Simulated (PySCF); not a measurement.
# CH₂ClF₃Si: core binding energies at several levels of theory

How much do the core binding energies of CH₂ClF₃Si (`FC(F)(F)[SiH2]Cl`) depend on the level of theory, and what does each level cost?

Programs: PySCF 2.14.0, with density-fitted response routines of our own. Each step states its level of theory. These are calculated values for one molecule in the gas phase, unless marked as measured. Atoms count from 0, in the outputs and in this text.

## (1) The starting structure

8 atoms, charge 0, multiplicity 1; geometry from: PBE0-D3(BJ)/def2-SVP.

Bonds of the start (Å): F0–C1 1.34, C1–F2 1.34, C1–F3 1.34, C1–Si4 1.93, Si4–Cl5 2.05, Si4–H6 1.48, Si4–H7 1.48.

## (2) Core holes by ΔSCF: SCAN, X2C

The job: settings as JSON, then the geometry in Å.

```
{"job": {"kind": "xps"}, "charge": 0, "multiplicity": 1}
F      1.369473     0.039267    -1.354955
C      0.974716    -0.119022    -0.087184
F      1.623110     0.783078     0.656259
F      1.378694    -1.337021     0.311559
Si    -0.940892     0.002511     0.115230
Cl    -1.543102     1.859491    -0.517181
H     -1.552223    -1.055048    -0.727621
H     -1.248572    -0.168748     1.557046
```

Method: delta-SCF UKS SCAN, pcX-2 on the ionised atom, pcseg-1 elsewhere, spin-free X2C.

Started as:

```
> OMP_NUM_THREADS=1 python probes_run.py task.json out
```

One launch serves the whole session: the jobs run in the order shown.

The log of the run:

```text
ground state, core basis on atom 0 (F), 133 functions
  cycle   1  E = -1090.47689942  |g| = 8.25e-01
  cycle   2  E = -1090.23341355  |g| = 1.49e+00
  cycle   3  E = -1090.58843477  |g| = 6.08e-02
  cycle   4  E = -1090.58881143  |g| = 4.80e-02
  cycle   5  E = -1090.58918239  |g| = 1.14e-02
  cycle   6  E = -1090.58919862  |g| = 3.70e-03
  cycle   7  E = -1090.58920524  |g| = 1.02e-03
  cycle   8  E = -1090.58920359  |g| = 2.28e-04
  E(ground) = -1090.61736771 Eh
hole in F 1s of atom 0
  cycle   1  E = -1064.18600829  |g| = 2.58e+00
  cycle   2  E = -1063.87260181  |g| = 2.28e+00
  cycle   3  E = -1064.93490660  |g| = 6.25e-01
  cycle   4  E = -1064.99813204  |g| = 4.76e-01
  cycle   5  E = -1065.07221861  |g| = 4.14e-02
  cycle   6  E = -1065.07276372  |g| = 1.42e-02
  cycle   7  E = -1065.07286620  |g| = 4.14e-03
  cycle   8  E = -1065.07287069  |g| = 2.36e-03
  cycle   9  E = -1065.07287316  |g| = 9.56e-04
  cycle  10  E = -1065.07287297  |g| = 1.98e-04
  E(ion) = -1065.10820805 Eh   <S^2> = 0.7574   hole on atom = 1.000   binding energy = 694.140 eV
ground state, core basis on atom 1 (C), 133 functions
  cycle   1  E = -1090.55552141  |g| = 1.08e-01
  cycle   2  E = -1090.55280168  |g| = 1.60e-01
  cycle   3  E = -1090.55674525  |g| = 1.86e-02
  cycle   4  E = -1090.55679096  |g| = 7.90e-03
  cycle   5  E = -1090.55680360  |g| = 1.25e-03
  cycle   6  E = -1090.55680379  |g| = 3.43e-04
  E(ground) = -1090.58281677 Eh
hole in C 1s of atom 1
  cycle   1  E = -1079.06324203  |g| = 1.50e+00
  cycle   2  E = -1071.15089617  |g| = 3.50e+00
  cycle   3  E = -1079.19917570  |g| = 8.29e-01
  cycle   4  E = -1079.52796158  |g| = 4.82e-01
  cycle   5  E = -1079.58987187  |g| = 2.26e-01
  cycle   6  E = -1079.60258643  |g| = 9.88e-02
  cycle   7  E = -1079.60610543  |g| = 2.26e-02
  cycle   8  E = -1079.60625207  |g| = 8.70e-03
  cycle   9  E = -1079.60629904  |g| = 2.94e-03
  cycle  10  E = -1079.60630262  |g| = 1.21e-03
  cycle  11  E = -1079.60630486  |g| = 4.15e-04
  E(ion) = -1079.63527032 Eh   <S^2> = 0.7719   hole on atom = 1.000   binding energy = 297.898 eV
ground state, core basis on atom 4 (Si), 144 functions
  cycle   1  E = -1090.64026666  |g| = 2.88e-01
  cycle   2  E = -1090.64029725  |g| = 4.05e-02
  cycle   3  E = -1090.64019222  |g| = 3.93e-02
  cycle   4  E = -1090.64048821  |g| = 8.71e-03
  cycle   5  E = -1090.64049964  |g| = 2.00e-03
  cycle   6  E = -1090.64050168  |g| = 2.38e-04
  E(ground) = -1090.62561681 Eh
hole in Si 1s of atom 4
  cycle   1  E = -1021.64444740  |g| = 4.35e+00
  cycle   2  E = -1021.53543659  |g| = 2.26e+00
  cycle   3  E = -1022.10791506  |g| = 9.99e-01
  cycle   4  E = -1022.63289368  |g| = 3.80e-01
  cycle   5  E = -1022.69247214  |g| = 1.32e-01
  cycle   6  E = -1022.69824849  |g| = 5.03e-02
  cycle   7  E = -1022.69919082  |g| = 1.47e-02
  cycle   8  E = -1022.69928727  |g| = 6.42e-03
  cycle   9  E = -1022.69930185  |g| = 2.00e-03
  cycle  10  E = -1022.69930526  |g| = 8.02e-04
  cycle  11  E = -1022.69930359  |g| = 2.24e-04
  E(ion) = -1022.69183997 Eh   <S^2> = 0.7525   hole on atom = 1.000   binding energy = 1848.572 eV
hole in Si 2p of atom 4
  cycle   1  E = -1086.30410943  |g| = 1.23e+00
  cycle   2  E = -1086.00553760  |g| = 1.26e+00
  cycle   3  E = -1086.52155305  |g| = 4.27e-01
  cycle   4  E = -1086.61935212  |g| = 1.14e-01
  cycle   5  E = -1086.62311858  |g| = 5.97e-02
  cycle   6  E = -1086.62460822  |g| = 1.31e-02
  cycle   7  E = -1086.62467092  |g| = 5.59e-03
  cycle   8  E = -1086.62468217  |g| = 2.06e-03
  cycle   9  E = -1086.62468529  |g| = 7.55e-04
  cycle  10  E = -1086.62468525  |g| = 1.90e-04
  E(ion) = -1086.62064404 Eh   <S^2> = 0.7521   hole on atom = 1.002   binding energy = 108.981 eV
  2p3/2 = 108.724 eV   2p1/2 = 109.349 eV
ground state, core basis on atom 5 (Cl), 144 functions
  cycle   1  E = -1090.72999773  |g| = 4.85e-01
  cycle   2  E = -1090.73008726  |g| = 4.92e-02
  cycle   3  E = -1090.72998745  |g| = 4.39e-02
  cycle   4  E = -1090.73046879  |g| = 9.23e-03
  cycle   5  E = -1090.73048037  |g| = 2.70e-03
  cycle   6  E = -1090.73048235  |g| = 5.12e-04
  cycle   7  E = -1090.73048293  |g| = 1.53e-04
  E(ground) = -1090.74044464 Eh
hole in Cl 1s of atom 5
  cycle   1  E = -985.50934241  |g| = 5.47e+00
  cycle   2  E = -986.08159729  |g| = 2.11e+00
  cycle   3  E = -986.54185715  |g| = 6.99e-01
  cycle   4  E = -986.70282124  |g| = 3.47e-01
  cycle   5  E = -986.73851262  |g| = 1.61e-01
  cycle   6  E = -986.74685651  |g| = 2.59e-02
  cycle   7  E = -986.74702691  |g| = 1.24e-02
  cycle   8  E = -986.74709068  |g| = 2.34e-03
  cycle   9  E = -986.74709345  |g| = 9.37e-04
  cycle  10  E = -986.74709278  |g| = 3.12e-04
  E(ion) = -986.76592716 Eh   <S^2> = 0.7521   hole on atom = 1.000   binding energy = 2829.291 eV
hole in Cl 2p of atom 5
  cycle   1  E = -1082.64538430  |g| = 1.70e+00
  cycle   2  E = -1082.71413563  |g| = 1.20e+00
  cycle   3  E = -1083.07235932  |g| = 2.62e-01
  cycle   4  E = -1083.09055391  |g| = 1.93e-01
  cycle   5  E = -1083.10194675  |g| = 5.31e-02
  cycle   6  E = -1083.10296297  |g| = 1.28e-02
  cycle   7  E = -1083.10302219  |g| = 3.78e-03
  cycle   8  E = -1083.10302852  |g| = 7.31e-04
  cycle   9  E = -1083.10303062  |g| = 2.27e-04
  E(ion) = -1083.12267222 Eh   <S^2> = 0.7518   hole on atom = 1.001   binding energy = 207.290 eV
  2p3/2 = 206.704 eV   2p1/2 = 208.357 eV
```

It took 25 s on 1 thread of Arm Neoverse V1, shared host; peak memory 0.45 GiB.

Binding energies by hole, beside the orbital energy of the ground state; the difference holds orbital relaxation and, for a density functional, its self-interaction error:

```csv
hole,stands for,environment,ΔSCF (eV; 2p as the shell's mean),−ε (eV),⟨S²⟩
F1s on F0,"F0, F2, F3",fluorine of a CF3 group,694.14,668.1,0.757
C1s on C1,C1,CF3 carbon,297.90,280.4,0.772
Si1s on Si4,Si4,"silicon bonded to C, Cl, 2 H",1848.57,1795.3,0.753
Si2p on Si4,Si4,"silicon bonded to C, Cl, 2 H",108.93,98.0,0.752
Cl1s on Cl5,Cl5,chlorine bonded to Si,2829.29,2764.2,0.752
Cl2p on Cl5,Cl5,chlorine bonded to Si,207.25,194.0,0.752
```

Each hole run stands for the others of its class of like atoms.

With the spin-orbit splitting: Si4 2p3/2 108.72, 2p1/2 109.35 eV; Cl5 2p3/2 206.70, 2p1/2 208.36 eV. The table gives each 2p level as the mean over the whole 2p shell (two parts 2p3/2, one part 2p1/2), which differs a little from the single hole in the log.

## (3) Core-electron binding energies: B3LYP, X2C

The job, as its differences from that of step 2:

```diff
@@ -1,2 +1,2 @@
-{"job": {"kind": "xps"}, "charge": 0, "multiplicity": 1}
+{"job": {"kind": "xps", "xc": "B3LYP"}, "charge": 0, "multiplicity": 1}
 F      1.369473     0.039267    -1.354955
```

With the program's defaults for keys left out, this is: delta-SCF UKS B3LYP, pcX-2 on the ionised atom, pcseg-1 elsewhere, spin-free X2C.

The log of the run:

```text
ground state, core basis on atom 0 (F), 133 functions
  cycle   1  E = -1090.52956997  |g| = 8.60e-01
  cycle   2  E = -1090.33296521  |g| = 1.41e+00
  cycle   3  E = -1090.66054500  |g| = 3.95e-02
  cycle   4  E = -1090.66068816  |g| = 3.06e-02
  cycle   5  E = -1090.66086181  |g| = 7.32e-03
  cycle   6  E = -1090.66086868  |g| = 2.37e-03
  cycle   7  E = -1090.66087241  |g| = 2.63e-04
  E(ground) = -1090.66070737 Eh
hole in F 1s of atom 0
  cycle   1  E = -1064.27035155  |g| = 2.60e+00
  cycle   2  E = -1064.17230126  |g| = 2.19e+00
  cycle   3  E = -1065.09957641  |g| = 4.59e-01
  cycle   4  E = -1065.12262408  |g| = 3.59e-01
  cycle   5  E = -1065.16392324  |g| = 2.09e-02
  cycle   6  E = -1065.16406204  |g| = 5.60e-03
  cycle   7  E = -1065.16408041  |g| = 1.73e-03
  cycle   8  E = -1065.16408021  |g| = 4.80e-04
  E(ion) = -1065.16393799 Eh   <S^2> = 0.7550   hole on atom = 1.000   binding energy = 693.802 eV
ground state, core basis on atom 1 (C), 133 functions
  cycle   1  E = -1090.62124702  |g| = 8.65e-02
  cycle   2  E = -1090.61995313  |g| = 1.18e-01
  cycle   3  E = -1090.62217349  |g| = 8.90e-03
  cycle   4  E = -1090.62218236  |g| = 3.41e-03
  cycle   5  E = -1090.62218588  |g| = 5.11e-04
  cycle   6  E = -1090.62218766  |g| = 1.16e-04
  E(ground) = -1090.62202097 Eh
hole in C 1s of atom 1
  cycle   1  E = -1079.13465625  |g| = 1.51e+00
  cycle   2  E = -1071.47370575  |g| = 3.49e+00
  cycle   3  E = -1079.33443743  |g| = 7.60e-01
  cycle   4  E = -1079.61983533  |g| = 3.95e-01
  cycle   5  E = -1079.66464441  |g| = 1.69e-01
  cycle   6  E = -1079.67261198  |g| = 5.37e-02
  cycle   7  E = -1079.67368087  |g| = 1.53e-02
  cycle   8  E = -1079.67374863  |g| = 5.13e-03
  cycle   9  E = -1079.67376449  |g| = 1.52e-03
  cycle  10  E = -1079.67376488  |g| = 5.92e-04
  cycle  11  E = -1079.67376559  |g| = 1.68e-04
  E(ion) = -1079.67361304 Eh   <S^2> = 0.7616   hole on atom = 1.000   binding energy = 297.921 eV
ground state, core basis on atom 4 (Si), 144 functions
  cycle   1  E = -1090.67908877  |g| = 1.66e-01
  cycle   2  E = -1090.67915921  |g| = 4.34e-02
  cycle   3  E = -1090.67925983  |g| = 2.77e-02
  cycle   4  E = -1090.67941268  |g| = 4.27e-03
  cycle   5  E = -1090.67941573  |g| = 8.20e-04
  cycle   6  E = -1090.67941665  |g| = 1.42e-04
  E(ground) = -1090.67942933 Eh
hole in Si 1s of atom 4
  cycle   1  E = -1021.72214220  |g| = 4.39e+00
  cycle   2  E = -1021.86272934  |g| = 2.12e+00
  cycle   3  E = -1022.42598368  |g| = 8.12e-01
  cycle   4  E = -1022.74371608  |g| = 3.19e-01
  cycle   5  E = -1022.79258017  |g| = 8.76e-02
  cycle   6  E = -1022.79525506  |g| = 2.85e-02
  cycle   7  E = -1022.79556852  |g| = 6.37e-03
  cycle   8  E = -1022.79558815  |g| = 1.77e-03
  cycle   9  E = -1022.79558930  |g| = 4.55e-04
  E(ion) = -1022.79560318 Eh   <S^2> = 0.7519   hole on atom = 1.000   binding energy = 1847.213 eV
hole in Si 2p of atom 4
  cycle   1  E = -1086.35141764  |g| = 1.23e+00
  cycle   2  E = -1086.22378204  |g| = 1.12e+00
  cycle   3  E = -1086.61858932  |g| = 3.17e-01
  cycle   4  E = -1086.67255666  |g| = 8.29e-02
  cycle   5  E = -1086.67495117  |g| = 3.95e-02
  cycle   6  E = -1086.67558202  |g| = 6.15e-03
  cycle   7  E = -1086.67559835  |g| = 1.57e-03
  cycle   8  E = -1086.67559933  |g| = 5.48e-04
  cycle   9  E = -1086.67559960  |g| = 3.06e-04
  E(ion) = -1086.67561342 Eh   <S^2> = 0.7525   hole on atom = 1.002   binding energy = 108.949 eV
  2p3/2 = 108.688 eV   2p1/2 = 109.310 eV
ground state, core basis on atom 5 (Cl), 144 functions
  cycle   1  E = -1090.79516001  |g| = 2.63e-01
  cycle   2  E = -1090.79532401  |g| = 4.10e-02
  cycle   3  E = -1090.79539239  |g| = 2.43e-02
  cycle   4  E = -1090.79550730  |g| = 4.62e-03
  cycle   5  E = -1090.79551226  |g| = 1.20e-03
  cycle   6  E = -1090.79551146  |g| = 1.78e-04
  E(ground) = -1090.79553281 Eh
hole in Cl 1s of atom 5
  cycle   1  E = -985.66803024  |g| = 5.52e+00
  cycle   2  E = -986.32786137  |g| = 2.06e+00
  cycle   3  E = -986.80322637  |g| = 5.51e-01
  cycle   4  E = -986.89583252  |g| = 1.97e-01
  cycle   5  E = -986.90809765  |g| = 9.05e-02
  cycle   6  E = -986.91069652  |g| = 8.52e-03
  cycle   7  E = -986.91072052  |g| = 3.34e-03
  cycle   8  E = -986.91072466  |g| = 5.95e-04
  cycle   9  E = -986.91072467  |g| = 1.98e-04
  E(ion) = -986.91068931 Eh   <S^2> = 0.7511   hole on atom = 1.000   binding energy = 2826.851 eV
hole in Cl 2p of atom 5
  cycle   1  E = -1082.73412342  |g| = 1.66e+00
  cycle   2  E = -1082.88002880  |g| = 1.14e+00
  cycle   3  E = -1083.18295763  |g| = 1.36e-01
  cycle   4  E = -1083.18704079  |g| = 1.10e-01
  cycle   5  E = -1083.19098537  |g| = 2.50e-02
  cycle   6  E = -1083.19121331  |g| = 4.24e-03
  cycle   7  E = -1083.19122017  |g| = 6.57e-04
  cycle   8  E = -1083.19122033  |g| = 3.90e-04
  E(ion) = -1083.19116583 Eh   <S^2> = 0.7520   hole on atom = 1.001   binding energy = 206.925 eV
  2p3/2 = 206.276 eV   2p1/2 = 207.927 eV
```

It took 36 s on 1 thread of Arm Neoverse V1, shared host; peak memory 0.59 GiB.

The holes in one table. −ε is the ground-state orbital energy:

```csv
hole,stands for,environment,ΔSCF (eV; 2p as the shell's mean),−ε (eV),⟨S²⟩
F1s on F0,"F0, F2, F3",fluorine of a CF3 group,693.80,673.4,0.755
C1s on C1,C1,CF3 carbon,297.92,283.7,0.762
Si1s on Si4,Si4,"silicon bonded to C, Cl, 2 H",1847.21,1804.8,0.752
Si2p on Si4,Si4,"silicon bonded to C, Cl, 2 H",108.90,100.6,0.752
Cl1s on Cl5,Cl5,chlorine bonded to Si,2826.85,2772.5,0.751
Cl2p on Cl5,Cl5,chlorine bonded to Si,206.83,196.7,0.752
```

Each hole run stands for the others of its class of like atoms.

With the spin-orbit splitting: Si4 2p3/2 108.69, 2p1/2 109.31 eV; Cl5 2p3/2 206.28, 2p1/2 207.93 eV. The table gives each 2p level as the mean over the whole 2p shell (two parts 2p3/2, one part 2p1/2), which differs a little from the single hole in the log.

## (4) Core holes by ΔSCF: PBE0, X2C

The job, as its differences from that of step 3:

```diff
@@ -1,2 +1,2 @@
-{"job": {"kind": "xps", "xc": "B3LYP"}, "charge": 0, "multiplicity": 1}
+{"job": {"kind": "xps", "xc": "PBE0"}, "charge": 0, "multiplicity": 1}
 F      1.369473     0.039267    -1.354955
```

Level: delta-SCF UKS PBE0, pcX-2 on the ionised atom, pcseg-1 elsewhere, spin-free X2C.

The log of the run:

```text
ground state, core basis on atom 0 (F), 133 functions
  cycle   1  E = -1089.89534683  |g| = 8.19e-01
  cycle   2  E = -1089.75621624  |g| = 1.25e+00
  cycle   3  E = -1090.01763774  |g| = 3.76e-02
  cycle   4  E = -1090.01779537  |g| = 2.47e-02
  cycle   5  E = -1090.01791591  |g| = 6.20e-03
  cycle   6  E = -1090.01792031  |g| = 2.01e-03
  cycle   7  E = -1090.01792103  |g| = 2.76e-04
  E(ground) = -1090.01792892 Eh
hole in F 1s of atom 0
  cycle   1  E = -1063.64503551  |g| = 2.60e+00
  cycle   2  E = -1063.66230762  |g| = 2.07e+00
  cycle   3  E = -1064.49123069  |g| = 4.10e-01
  cycle   4  E = -1064.51173614  |g| = 3.06e-01
  cycle   5  E = -1064.54178643  |g| = 1.83e-02
  cycle   6  E = -1064.54189360  |g| = 5.23e-03
  cycle   7  E = -1064.54190595  |g| = 1.54e-03
  cycle   8  E = -1064.54190855  |g| = 4.52e-04
  E(ion) = -1064.54191988 Eh   <S^2> = 0.7557   hole on atom = 1.000   binding energy = 693.238 eV
ground state, core basis on atom 1 (C), 133 functions
  cycle   1  E = -1089.97894850  |g| = 1.04e-01
  cycle   2  E = -1089.97763580  |g| = 1.26e-01
  cycle   3  E = -1089.98011507  |g| = 1.37e-02
  cycle   4  E = -1089.98014405  |g| = 3.22e-03
  cycle   5  E = -1089.98014587  |g| = 3.59e-04
  E(ground) = -1089.98014220 Eh
hole in C 1s of atom 1
  cycle   1  E = -1078.51332071  |g| = 1.51e+00
  cycle   2  E = -1072.41938117  |g| = 3.45e+00
  cycle   3  E = -1078.83316999  |g| = 6.06e-01
  cycle   4  E = -1079.00668749  |g| = 3.49e-01
  cycle   5  E = -1079.04767073  |g| = 1.02e-01
  cycle   6  E = -1079.05091597  |g| = 2.53e-02
  cycle   7  E = -1079.05112842  |g| = 1.05e-02
  cycle   8  E = -1079.05117028  |g| = 4.19e-03
  cycle   9  E = -1079.05118014  |g| = 1.45e-03
  cycle  10  E = -1079.05118112  |g| = 7.81e-04
  cycle  11  E = -1079.05118195  |g| = 1.63e-04
  E(ion) = -1079.05117472 Eh   <S^2> = 0.7661   hole on atom = 1.000   binding energy = 297.392 eV
ground state, core basis on atom 4 (Si), 144 functions
  cycle   1  E = -1090.03523592  |g| = 2.10e-01
  cycle   2  E = -1090.03530504  |g| = 3.54e-02
  cycle   3  E = -1090.03535093  |g| = 2.74e-02
  cycle   4  E = -1090.03551537  |g| = 2.88e-03
  cycle   5  E = -1090.03551676  |g| = 6.87e-04
  cycle   6  E = -1090.03551598  |g| = 9.93e-05
  E(ground) = -1090.03561661 Eh
hole in Si 1s of atom 4
  cycle   1  E = -1021.10946118  |g| = 4.38e+00
  cycle   2  E = -1021.40399658  |g| = 1.97e+00
  cycle   3  E = -1021.89904545  |g| = 7.15e-01
  cycle   4  E = -1022.14513700  |g| = 2.70e-01
  cycle   5  E = -1022.18073177  |g| = 6.88e-02
  cycle   6  E = -1022.18237011  |g| = 2.11e-02
  cycle   7  E = -1022.18254787  |g| = 4.41e-03
  cycle   8  E = -1022.18255828  |g| = 1.23e-03
  cycle   9  E = -1022.18255788  |g| = 3.42e-04
  E(ion) = -1022.18266622 Eh   <S^2> = 0.7520   hole on atom = 1.000   binding energy = 1846.373 eV
hole in Si 2p of atom 4
  cycle   1  E = -1085.72059890  |g| = 1.22e+00
  cycle   2  E = -1085.66782608  |g| = 1.03e+00
  cycle   3  E = -1085.99766835  |g| = 2.86e-01
  cycle   4  E = -1086.04163128  |g| = 7.01e-02
  cycle   5  E = -1086.04335215  |g| = 3.30e-02
  cycle   6  E = -1086.04378759  |g| = 4.64e-03
  cycle   7  E = -1086.04379787  |g| = 1.28e-03
  cycle   8  E = -1086.04379802  |g| = 5.28e-04
  cycle   9  E = -1086.04380021  |g| = 2.75e-04
  E(ion) = -1086.04390657 Eh   <S^2> = 0.7531   hole on atom = 1.002   binding energy = 108.620 eV
  2p3/2 = 108.361 eV   2p1/2 = 108.980 eV
ground state, core basis on atom 5 (Cl), 144 functions
  cycle   1  E = -1090.15299608  |g| = 3.24e-01
  cycle   2  E = -1090.15313398  |g| = 3.10e-02
  cycle   3  E = -1090.15316408  |g| = 1.89e-02
  cycle   4  E = -1090.15323456  |g| = 3.64e-03
  cycle   5  E = -1090.15323683  |g| = 8.66e-04
  cycle   6  E = -1090.15323584  |g| = 1.32e-04
  E(ground) = -1090.15321438 Eh
hole in Cl 1s of atom 5
  cycle   1  E = -985.04690750  |g| = 5.51e+00
  cycle   2  E = -985.79055746  |g| = 1.94e+00
  cycle   3  E = -986.21577439  |g| = 4.66e-01
  cycle   4  E = -986.28096894  |g| = 1.60e-01
  cycle   5  E = -986.28932242  |g| = 6.89e-02
  cycle   6  E = -986.29083136  |g| = 6.47e-03
  cycle   7  E = -986.29084677  |g| = 2.39e-03
  cycle   8  E = -986.29084808  |g| = 4.98e-04
  E(ion) = -986.29076212 Eh   <S^2> = 0.7512   hole on atom = 1.000   binding energy = 2826.241 eV
hole in Cl 2p of atom 5
  cycle   1  E = -1082.09775796  |g| = 1.65e+00
  cycle   2  E = -1082.29359936  |g| = 1.06e+00
  cycle   3  E = -1082.54981089  |g| = 1.13e-01
  cycle   4  E = -1082.55261274  |g| = 9.17e-02
  cycle   5  E = -1082.55537532  |g| = 1.98e-02
  cycle   6  E = -1082.55551751  |g| = 3.12e-03
  cycle   7  E = -1082.55552036  |g| = 6.30e-04
  cycle   8  E = -1082.55552235  |g| = 3.61e-04
  E(ion) = -1082.55541353 Eh   <S^2> = 0.7524   hole on atom = 1.001   binding energy = 206.747 eV
  2p3/2 = 206.099 eV   2p1/2 = 207.746 eV
```

Wall time 36 s (1 thread of Arm Neoverse V1, shared host); peak memory 0.62 GiB.

The holes in one table. −ε is the ground-state orbital energy:

```csv
hole,stands for,environment,ΔSCF (eV; 2p as the shell's mean),−ε (eV),⟨S²⟩
F1s on F0,"F0, F2, F3",fluorine of a CF3 group,693.24,675.9,0.756
C1s on C1,C1,CF3 carbon,297.39,285.1,0.766
Si1s on Si4,Si4,"silicon bonded to C, Cl, 2 H",1846.37,1808.5,0.752
Si2p on Si4,Si4,"silicon bonded to C, Cl, 2 H",108.57,101.4,0.753
Cl1s on Cl5,Cl5,chlorine bonded to Si,2826.24,2777.6,0.751
Cl2p on Cl5,Cl5,chlorine bonded to Si,206.65,198.0,0.752
```

Each hole run stands for the others of its class of like atoms.

With the spin-orbit splitting: Si4 2p3/2 108.36, 2p1/2 108.98 eV; Cl5 2p3/2 206.10, 2p1/2 207.75 eV. The table gives each 2p level as the mean over the whole 2p shell (two parts 2p3/2, one part 2p1/2), which differs a little from the single hole in the log.

[end of part 1 of 3]
